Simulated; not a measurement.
# SrPb3: the cost of one run

Program: an electronic-structure code. Level of theory: DFT PBE, scalar-relativistic, plane waves, PAW. These are calculated values, not measurements.

## (1) Starting point

It takes space group Pm-3m (No. 221, cubic). The conventional cell has a = 5.005 Å, b = 5.005 Å, c = 5.005 Å, α = 90.00°, β = 90.00°, γ = 90.00°. Sr (site symmetry m-3m) is surrounded by 12 Pb at 3.54 Å. Around Pb (site symmetry 4/mmm) lie 4 Sr at 3.54 Å and 8 Pb at 3.54 Å.

Structure file:

```
CELL_PARAMETERS angstrom
5.00482 0.00000 0.00000
0.00000 5.00482 0.00000
0.00000 0.00000 5.00482
ATOMIC_POSITIONS crystal
Sr 0.00000 0.00000 0.00000
Pb 0.00000 0.50000 0.50000
Pb 0.50000 0.00000 0.50000
Pb 0.50000 0.50000 0.00000
```

The structure comes from the Materials Project (structure only).

## (2) A change within the space group

Against the listed cell: strain xx, yy, zz, yz, xz, xy = +4.7, +4.7, +4.7, +0.0, +0.0, +0.0 %.

The input, input.yaml:

```yaml
crystal:
  lattice:
    - [5.2381470772, 0.0, 0.0]
    - [0.0, 5.2381470772, 0.0]
    - [0.0, 0.0, 5.2381470772]
  atoms:
    - { symbol: Sr, position: [0.0, 0.0, 0.0] }
    - { symbol: Pb, position: [0.0, 0.5, 0.5] }
    - { symbol: Pb, position: [0.5, 0.0, 0.5] }
    - { symbol: Pb, position: [0.5, 0.5, 0.0] }
basis:
  ecutwfc: 420
kpoints:
  mp_grid: { grid: [8, 8, 8] }
hamiltonian:
  xc: pbe
scf:
  occupations: { method: gaussian, width: 0.1 }
output:
  forces: true
  stress: true
  eigenvalues: true
  populations: true
```

Run with:

```console
$ dft run input.yaml --threads 1 --pin off --max-ram 1331MiB --backend cpu --events-out ev --progress --plain --runs-dir out
```

What time and memory should one allow on 1 thread of an x86-64 CPU, shared host?

About 19 s, with a peak of 0.45 GiB.
